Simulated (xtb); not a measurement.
# AlN3H6 (Al(NH2)3) at GFN1-xTB (GBSA ch2cl2, surface grid normal)

Aim: a geometry optimisation of AlN3H6 (Al(NH2)3). 

Program for the calculation: xtb 6.7.1 later snapshot.

3 further runs of the same task are left out: 3 set aside as unsound or not needed.

## Step 1: The structure to begin with

The species is AlN3H6 (10 atoms), meant as a singlet with charge 0. As SMILES, `[NH2][Al]([NH2])[NH2]`. Geometry: optimised at GFN1-xTB. The run starts from this shape.

Bond lengths: Al1–N2 1.814 Å, Al1–N5 1.813 Å, Al1–N8 1.814 Å, N2–H3 1.014 Å, N2–H4 1.014 Å, N5–H6 1.014 Å, N5–H7 1.014 Å, N8–H9 1.014 Å, N8–H10 1.014 Å. Some angles: N2–Al1–N5 117.5°, N2–Al1–N8 117.6°, N5–Al1–N8 117.6°, Al1–N2–H3 118.5°, Al1–N2–H4 118.5°, Al1–N5–H6 118.5°, Al1–N5–H7 118.5°, Al1–N8–H9 118.5°, Al1–N8–H10 118.5°, H3–N2–H4 106.5°.

## Step 2: A structure relaxation at GFN1-xTB (GBSA ch2cl2, surface grid normal)

xcontrol reads:

```
$chrg 0
$spin 0
$gbsa
   gbsagrid=normal
$end
```

input.xyz reads:

```xyz
10
Al(NH2)3
Al     0.000157    -0.000020     0.086767
N      1.789748    -0.008727    -0.206960
H      2.322252    -0.823214     0.076895
H      2.329424     0.801661     0.075070
N     -0.888550     1.555306    -0.195816
H     -1.858600     1.617011     0.091745
H     -0.447480     2.422551     0.088507
N     -0.903899    -1.546472    -0.196215
H     -0.469672    -2.418161     0.085121
H     -1.873370    -1.599936     0.094886
```

Command:

```
$ xtb input.xyz --opt --gfn 1 --gbsa ch2cl2 --input xcontrol | tee out.txt
```

Output:

```text
* xtb version 6.7.1
[...]
      * Solvation model:               GBSA
        Solvent                        ch2cl2
[...]
        Solvent mass                       8.4930E+01 g/mol
[...]
          :  # basis functions                  34          :
[...]
          :  # electrons                        24          :
[...]
          :  Hamiltonian                  GFN1-xTB          :
[...]
          :  net charge                          0          :
          :  unpaired electrons                  0          :
[...]
   *** convergence criteria satisfied after 9 iterations ***
[...]
   *** GEOMETRY OPTIMIZATION CONVERGED AFTER 6 ITERATIONS ***
[...]
   *** convergence criteria satisfied after 3 iterations ***
[...]
         ::                     SUMMARY                     ::
         :::::::::::::::::::::::::::::::::::::::::::::::::::::
         :: total energy             -14.198170370889 Eh    ::
         :: w/o Gsasa/hb/shift       -14.193256725528 Eh    ::
         :: gradient norm              0.000121005871 Eh/a0 ::
         :: HOMO-LUMO gap              3.999596392870 eV    ::
         ::.................................................::
         :: SCC energy               -14.327380142988 Eh    ::
         :: -> electrostatic           0.075930415286 Eh    ::
         :: -> Gsolv                  -0.021167820906 Eh    ::
         ::    -> Gelec               -0.016254175545 Eh    ::
         ::    -> Gsasa               -0.008459521991 Eh    ::
         ::    -> Ghb                  0.000000000000 Eh    ::
         ::    -> Gshift               0.003545876630 Eh    ::
         :: repulsion energy           0.131746391668 Eh    ::
         :: dispersion energy         -0.002536619569 Eh    ::
         :: halogen bond corr.         0.000000000000 Eh    ::
[...]
        12        2.0000           -0.4037667             -10.9871 (HOMO)
        13                         -0.2567843              -6.9875 (LUMO)
[...]
     #   Z sym  total        # sym  WBO       # sym  WBO       # sym  WBO
 ---------------------------------------------------------------------------
     1  13      3.459 --     5      1.088     8      1.088     2      1.088
     2   7      3.092 --     1      1.088     3      0.914     4      0.914
     3   1      0.956 --     2      0.914
     4   1      0.956 --     2      0.914
     5   7      3.092 --     1      1.088     7      0.914     6      0.914
     6   1      0.956 --     5      0.914
     7   1      0.956 --     5      0.914
     8   7      3.092 --     1      1.088     9      0.914    10      0.914
     9   1      0.956 --     8      0.914
    10   1      0.956 --     8      0.914
 ---------------------------------------------------------------------------
[...]
          | TOTAL ENERGY              -14.198170370889 Eh   |
          | GRADIENT NORM               0.000121005871 Eh/α |
          | HOMO-LUMO GAP               3.999596392870 eV   |
           -------------------------------------------------
[...]
```

Standard error:

```text
normal termination of xtb
```

It also wrote xtbopt.xyz:

```text
10
 energy: -14.198170370889 gnorm: 0.000121005871 xtb: 6.7.1
Al           0.00032922133456       -0.00005086200806        0.10608516880577
N            1.79166068522854       -0.00838292322110       -0.23773414285078
H            2.31415936323765       -0.81334223231100        0.08839224588862
H            2.32134323952816        0.79185991625549        0.08842464947002
N           -0.89011683307262        1.55650957480612       -0.22704756059112
H           -1.84568097769735        1.61389289411902        0.10606535935057
H           -0.45178708928270        2.41027709110707        0.09894074591243
N           -0.90479872205173       -1.54806166770136       -0.22733816245865
H           -0.47431060725325       -2.40595108458477        0.09829293774764
H           -1.86078827997127       -1.59675170646141        0.10591875872551
```

Run time: 0.087 s. Hardware: 1 thread of Arm Neoverse N1, shared host.

The path in brief:

| step | energy from the first frame kept (eV) |
| --- | --- |
| 0 | 0.0000 |
| 1 | -0.0076 |
| 2 | -0.0119 |
| 3 | -0.0123 |
| 4 | -0.0126 |
| 5 | -0.0127 |

After the run. Bond lengths: Al1–N2 1.824 Å, Al1–N5 1.824 Å, Al1–N8 1.824 Å, N2–H3 1.014 Å, N2–H4 1.014 Å, N5–H6 1.014 Å, N5–H7 1.014 Å, N8–H9 1.014 Å, N8–H10 1.014 Å. Some angles: N2–Al1–N5 116.7°, N2–Al1–N8 116.7°, N5–Al1–N8 116.7°, Al1–N2–H3 116.7°, Al1–N2–H4 116.7°, Al1–N5–H6 116.7°, Al1–N5–H7 116.7°, Al1–N8–H9 116.7°, Al1–N8–H10 116.7°, H3–N2–H4 104.7°.

## Step 3: Results

At GFN1-xTB (GBSA ch2cl2, surface grid normal):

| quantity | value |
| --- | --- |
| total energy at the end | -14.19817 Eh |
| dipole moment | 5.28 D |
| HOMO energy | -10.99 eV |
| LUMO energy | -6.99 eV |
| HOMO–LUMO gap | 4.00 eV |
| dispersion energy | -6.66 kJ/mol |
| solvent term in the energy | -55.6 kJ/mol |

**Reading.** At the final geometry: Bond lengths: Al1–N2 1.824 Å, Al1–N5 1.824 Å, Al1–N8 1.824 Å, N2–H3 1.014 Å, N2–H4 1.014 Å, N5–H6 1.014 Å, N5–H7 1.014 Å, N8–H9 1.014 Å, N8–H10 1.014 Å. Some angles: N2–Al1–N5 116.7°, N2–Al1–N8 116.7°, N5–Al1–N8 116.7°, Al1–N2–H3 116.7°, Al1–N2–H4 116.7°, Al1–N5–H6 116.7°, Al1–N5–H7 116.7°, Al1–N8–H9 116.7°, Al1–N8–H10 116.7°, H3–N2–H4 104.7°. The optimisation took 6 steps and changed the energy by -0.013 eV.
